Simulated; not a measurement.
# A single-point run on YbBi2PO4

Aim: for YbBi2PO4, a known structure type filled with other elements, at an estimated volume, find gap or metal, charges, bonding, and the stress on the cell. The atoms and the cell stay fixed.

All numbers below are computed with an electronic-structure code (DFT, r2SCAN, no spin polarisation, plane waves, PAW).

## (1) Geometry

It takes space group P4/mmm (No. 123, tetragonal). The conventional cell has a = 3.761 Å, b = 3.761 Å, c = 8.703 Å, α = 90.00°, β = 90.00°, γ = 90.00°. P (site symmetry 4/mmm) is surrounded by 8 Bi at 3.27 Å. Around Bi (site symmetry 4mm) lie 4 O at 2.18 Å. O (site symmetry 2mm) is surrounded by 2 Bi at 2.18 Å and 2 Yb at 2.30 Å. Around Yb (site symmetry 4/mmm) lie 8 O at 2.30 Å.

Coordinates:

```
P Bi O Yb
1.0
     3.76084    0.00000    0.00000
     0.00000    3.76084    0.00000
     0.00000    0.00000    8.70268
P Bi O Yb
1 2 4 1
Direct
  0.00000 0.00000 0.50000
  0.50000 0.50000 0.71940
  0.50000 0.50000 0.28060
  0.50000 0.00000 0.84700
  0.00000 0.50000 0.84700
  0.50000 0.00000 0.15300
  0.00000 0.50000 0.15300
  0.00000 0.00000 0.00000
```

Its first density is an earlier solution for the same cell, read from a checkpoint.

## (2) Self-consistent run

Contents of input.yaml:

```yaml
crystal:
  lattice:
    - [3.760843, 0.0, 0.0]
    - [0.0, 3.760843, 0.0]
    - [0.0, 0.0, 8.70268]
  atoms:
    - { symbol: P, position: [0.0, 0.0, 0.5] }
    - { symbol: Bi, position: [0.5, 0.5, 0.7194] }
    - { symbol: Bi, position: [0.5, 0.5, 0.2806] }
    - { symbol: O, position: [0.5, 0.0, 0.847] }
    - { symbol: O, position: [0.0, 0.5, 0.847] }
    - { symbol: O, position: [0.5, 0.0, 0.153] }
    - { symbol: O, position: [0.0, 0.5, 0.153] }
    - { symbol: Yb, position: [0.0, 0.0, 0.0] }
kpoints:
  mp_grid: { grid: [6, 6, 3], shift: [0, 0, 0] }
  band_path:
    path:
      - [0.0, 0.0, 0.0]
      - [0.0, 0.5, 0.0]
      - [0.5, 0.5, 0.0]
      - [0.0, 0.0, 0.0]
      - [0.0, 0.0, 0.5]
      - [0.0, 0.5, 0.5]
      - [0.5, 0.5, 0.5]
      - [0.0, 0.0, 0.5]
      - [0.0, 0.5, 0.0]
      - [0.0, 0.5, 0.5]
      - [0.5, 0.5, 0.0]
    npoints: 6
magnetization:
  spin_polarized: false
scf:
  occupations: { method: fermi_dirac, width: 0.1491 }
  lower_state_search: "off"
  max_iter: 200
hamiltonian:
  pseudopotentials: { kind: paw }
  xc: r2scan
basis:
  ecutwfc: 500
  fft_grid_basis: typed
output:
  forces: true
  stress: true
  eigenvalues: true
  bader: true
  populations: true
  elf: true
  write_potential: true
  volumetric_format: npy
  dos:
    e_range: [-12, 8]
    de: 0.05
    projected: { site_lists: { Bi: [Bi], O: [O], P: [P], Yb: [Yb] } }
checkpoint:
  read: saved_state
```

The program printed, shortened:

```text
Warning: RAYON_NUM_THREADS=1 ignored (pool sized by the plan → 1); use --threads N
Yb: projections on atomic orbitals take those of the free atom [Kr 4d10] 4f14 5s2 5p6 5d0 6s2, of charge +0.00 (hamiltonian.pseudopotentials.projection_atoms); the dataset's partial waves leave at most 1.5e-4 of an orbital's norm unspanned inside its sphere
band count auto-derived: 51, from the close of a first SCF at 50 (N_el = 83.0; filled up to band 42; 50 by the electrons, moments and atoms)
[...]
Pseudopotentials: kind: paw
Pseudopotential: P, paw, valence charge 5, recommended cutoff 500 eV (meta_gga), P.paw
Pseudopotential: Bi, paw, valence charge 15, recommended cutoff 500 eV (meta_gga), Bi.paw
Pseudopotential: O, paw, valence charge 6, recommended cutoff 500 eV (meta_gga), O.paw
Pseudopotential: Yb, paw, valence charge 24, recommended cutoff 500 eV (meta_gga), Yb.paw
Functional definition: r2SCAN
[...]
Crystal: 8 atoms, lattice volume = 123.090 Å³
Basis set: ecut = 500 eV, 3119 PW (Γ), exchange–correlation on 120×120×256 points (64 copies of the dense FFT grid, shifted against one another)
Bands: 50, of which v1, the nominal top of the filled ones, is band 42 counted from 1 (41 counted from 0)
Symmetry: 16 space group operations
Space group: P4/mmm (ITA 123), of the structure as read, at distance tolerance 5.0e-5 Å
k-points: 20 of 108
[...]
  atom   6  O      0.00000000     0.00000000    -0.23861904
  atom   7  O      0.00000000     0.00000000    -0.23861904
  atom   8  Yb     0.00000000     0.00000000     0.00000000
[...]
--- Band table (eV; the first three rows and the last of 20) ---
[...]
SCF iter   2: F=-41662.748398 eV  HF=-41662.748398 eV  |F-HF|=1.05e-7  |Δ(HF+E_count)|=   1.80e-6  Δρ=6.74e-6  dr2=8.40e-8  dr2_τ=9.96e-11  ethr=5.82e-12  ⟨swp⟩=16.7  Hψ=10314  notcnv=0
[...]
NSCF: frozen V_eff on 61 k-points
SCF converged after 13 iterations (11 of them on 50 bands)
Free energy (F): -41662.748398 eV
[...]
E sigma→0 (E₀):  -41662.473909 eV
Entropy (-TS):   -0.548978 eV (-68.622 meV/atom)
Fermi energy:    11.248418 eV
[...]
--- Forces (eV/Å), atoms counted from 1 ---
[...]
--- Stress (GPa, compression-positive) ---
        4.445358       0.000000       0.000000
        0.000000       4.445358       0.000000
        0.000000       0.000000       9.170485
  P = ⅓ Tr σ = 6.0204 GPa (60.204 kbar)
--- Band table (eV; the first three rows and the last of 20) ---
[...]
--- Löwdin populations: 8 sites ---
  site symbol       q [e]
     0      P      5.4238
     1     Bi     13.5566
     2     Bi     13.5566
     3      O      6.7219
     4      O      6.7219
     5      O      6.7219
     6      O      6.7219
     7     Yb     23.2387
  spilling = 0.004059 (of n_electrons = 83.000000)
--- Bader charges: 8 sites ---
  site symbol  charge [e]  shift [e]
     0      P     -0.6560     0.0000
     1     Bi      1.8011     0.0009
     2     Bi      1.8010     0.0009
     3      O     -1.2628     0.0007
     4      O     -1.2628     0.0007
     5      O     -1.2628     0.0007
     6      O     -1.2628     0.0007
     7     Yb      2.1052     0.0009
  estimated error of the sums over rays = 3.4e-4 e
```

Wall time 83 s (1 thread of an x86-64 CPU, shared host); peak memory 0.78 GiB.

## (3) Forces on the atoms, stress on the cell

The largest forces, with each atom's nearest neighbour:

| atom | force (eV/Å) | nearest | distance (Å) | direction |
| --- | --- | --- | --- | --- |
| Bi2 | 1.115 | O4 | 2.18 | (others are as near) |
| Bi3 | 1.115 | O6 | 2.18 | (others are as near) |
| O6 | 0.239 | Bi3 | 2.18 | (others are as near) |
| O4 | 0.239 | Bi2 | 2.18 | (others are as near) |
| O5 | 0.239 | Bi2 | 2.18 | (others are as near) |
| O7 | 0.239 | Bi3 | 2.18 | (others are as near) |

Diagonalising the stress gives 4.45, 4.45, 9.17 GPa, so P = 6.02 GPa (positive in compression).

## (4) Band structure

bands.tsv at the labelled points (eV, zero at the Fermi level):

| point | band 41 | band 42 | band 43 | band 44 |
| --- | --- | --- | --- | --- |
| Γ | -0.01 | 0.07 | 0.07 | 1.72 |
| X | 0.02 | 0.57 | 0.82 | 3.90 |
| M | -0.56 | -0.22 | 0.19 | 3.47 |
| Γ | -0.01 | 0.07 | 0.07 | 1.72 |
| Z | -0.21 | 0.05 | 0.05 | 2.34 |
| R | -0.36 | 0.68 | 0.81 | 4.62 |
| A | -0.57 | -0.35 | 0.19 | 3.24 |
| Z | -0.21 | 0.05 | 0.05 | 2.34 |
| X | 0.02 | 0.57 | 0.82 | 3.90 |
| R | -0.36 | 0.68 | 0.81 | 4.62 |
| M | -0.56 | -0.22 | 0.19 | 3.47 |

The same bands between the corners:

```
distance (1/Å)  band 43  band 44
          0.00     0.07     1.72
          0.28     0.21     2.96
          0.56     0.58     4.46
          0.84     0.82     3.90
          1.11     0.01     4.13
          1.39     0.06     4.00
          1.67     0.19     3.47
          2.06    -0.10     3.61
          2.46     0.22     3.51
          2.85     0.07     1.72
          2.97     0.06     1.86
          3.09     0.06     2.16
          3.21     0.05     2.34
          3.49     0.21     3.29
          3.77     0.58     4.08
          4.05     0.81     4.62
          4.33    -0.01     4.39
          4.61     0.02     3.52
          4.88     0.19     3.24
          5.28    -0.05     3.67
          5.67     0.59     3.56
          6.07     0.05     2.34
          6.37     0.21     3.15
          6.67     0.58     4.32
          6.98     0.82     3.90
          7.10     0.82     4.06
          7.22     0.81     4.41
          7.34     0.81     4.62
          7.64    -0.02     4.30
          7.94     0.04     3.83
          8.25     0.19     3.47
```

## (5) States by energy

States per cell by energy window, from dos.tsv and pdos.tsv (tetrahedra; eV from the Fermi level):

| from | to | total | Bi p | O p | P p | Yb f |
| --- | --- | --- | --- | --- | --- | --- |
| -4.5 | -4.0 | 1.98 | 0.26 | 1.43 | 0.07 | 0.03 |
| -4.0 | -3.5 | 2.69 | 0.23 | 2.00 | 0.11 | 0.04 |
| -3.5 | -3.0 | 2.41 | 0.20 | 1.82 | 0.06 | 0.04 |
| -3.0 | -2.5 | 3.04 | 0.19 | 2.42 | 0.08 | 0.09 |
| -2.5 | -2.0 | 3.98 | 0.14 | 3.14 | 0.08 | 0.40 |
| -2.0 | -1.5 | 2.86 | 0.14 | 1.98 | 0.23 | 0.31 |
| -1.5 | -1.0 | 0.92 | 0.04 | 0.22 | 0.38 | 0.24 |
| -1.0 | -0.5 | 9.40 | 0.14 | 0.32 | 1.08 | 7.67 |
| -0.5 | 0.0 | 6.66 | 0.10 | 0.76 | 1.02 | 4.54 |
| 0.0 | 0.5 | 2.37 | 0.06 | 0.48 | 1.07 | 0.51 |
| 0.5 | 1.0 | 0.55 | 0.01 | 0.07 | 0.41 | 0.01 |
| 1.0 | 1.5 | 0.00 | 0.00 | 0.00 | 0.00 | 0.00 |
| 1.5 | 2.0 | 0.00 | 0.00 | 0.00 | 0.00 | 0.00 |
| 2.0 | 2.5 | 0.02 | 0.01 | 0.00 | 0.00 | 0.00 |
| 2.5 | 3.0 | 0.08 | 0.05 | 0.00 | 0.01 | 0.00 |
| 3.0 | 3.5 | 0.27 | 0.16 | 0.02 | 0.03 | 0.00 |

## (6) How the electrons are shared

Gathered by element (positive charge: electrons given up): Löwdin charges also hold the electrons that the projection spills.

| element | atoms | Bader charge (e) | Bader volume (Å³) | Löwdin charge (e) |
| --- | --- | --- | --- | --- |
| P | 1 | -0.66 | 27.3 | -0.42 |
| Bi | 2 | +1.80 | 18.2 | +1.44 |
| O | 4 | -1.26 | 12.0 | -0.72 |
| Yb | 1 | +2.11 | 11.6 | +0.76 |

The Löwdin projection spills 0.4 % of the electrons and depends on the orbitals chosen; where it disagrees with Bader's partition, neither is an observable.

## (7) Fields in real space

Maps in the plane spanned by a and b at height 0.153 along c (axes of the input's cell), one cell: a runs left to right (11 points from zero), b bottom to top (11 points), 90° apart. Inside the augmentation spheres the fields are the smooth ones.

Valence density. Values in e/Å³, 11 rows by 11 columns:
```
0.10 0.10 0.15 0.47 1.83 4.59 4.59 1.83 0.47 0.15 0.10
0.18 0.15 0.14 0.24 0.62 1.21 1.21 0.62 0.24 0.14 0.15
0.63 0.47 0.24 0.17 0.25 0.37 0.37 0.25 0.17 0.24 0.47
3.03 1.83 0.62 0.25 0.21 0.26 0.26 0.21 0.25 0.62 1.83
7.23 4.59 1.21 0.37 0.26 0.32 0.32 0.26 0.37 1.21 4.59
7.23 4.59 1.21 0.37 0.26 0.32 0.32 0.26 0.37 1.21 4.59
3.03 1.83 0.62 0.25 0.21 0.26 0.26 0.21 0.25 0.62 1.83
0.63 0.47 0.24 0.17 0.25 0.37 0.37 0.25 0.17 0.24 0.47
0.18 0.15 0.14 0.24 0.62 1.21 1.21 0.62 0.24 0.14 0.15
0.10 0.10 0.15 0.47 1.83 4.59 4.59 1.83 0.47 0.15 0.10
0.10 0.10 0.18 0.63 3.03 7.23 7.23 3.03 0.63 0.18 0.10
```

ELF. Ten even steps from '0' (0.03) to '9' (0.84):
```
00079889700
10027997200
97201331027
99711111179
48931221398
48931221398
99711111179
97201331027
10027997200
00079889700
00199449910
```

Atoms within 0.2 Å of the plane, in fractions of a and b: O at (0.50, 0.00), O at (0.00, 0.50).

Along short contacts, where the density is least:

| contact | length (Å) | minimum at (fraction) | density (e/Å³) | ELF |
| --- | --- | --- | --- | --- |
| Bi2–O4 | 2.184 | 0.53 | 0.606 | 0.26 |
| O4–Yb8 | 2.304 | 0.47 | 0.396 | 0.13 |
| P1–Bi2 | 3.274 | 0.50 | 0.147 | 0.24 |
| P1–O4 | 3.557 | 0.55 | 0.068 | 0.05 |

```
fraction  Bi2–O4  O4–Yb8  P1–Bi2   P1–O4
     0.2    5.63    3.77   0.675   0.708
     0.3    3.21    1.35   0.442   0.376
     0.4    1.14   0.549   0.212   0.152
     0.5   0.619   0.407   0.147  0.0747
     0.6   0.759   0.932   0.238  0.0827
     0.7     1.6    3.74   0.721   0.247
     0.8    3.86    13.4    3.26    1.14
```

(Smooth valence density in e/Å³ at fractions of each contact.)

## (8) Outcome

| quantity | value |
| --- | --- |
| largest force | 1.115 eV/Å on Bi |
| pressure | 6.0 GPa |
| formation energy (elements from separate runs) | -1.43 eV/atom |
| character | metal |
| density of states, mean within 0.25 eV of the Fermi level | 6 per eV per cell |
| Bader charges | P -0.66, Bi +1.80, O -1.26, Yb +2.11 e |

**Reading.** At 6.0 GPa the cell is compressed and would expand, and unequal principal stresses would change its shape. Yb loses most charge (+2.11 e on average) and O gains most (-1.26 e). Against the elements' reference phases (P black phosphorus, Bi A7 rhombohedral, O2 molecule, Yb fcc; separate runs with the same functional) the formation energy is -1.43 eV per atom, so it holds against falling apart into elements.

Keep in mind: an odd count of electrons without spin polarisation forces a partly filled band; no spin polarisation, so a magnetic state may lie lower.
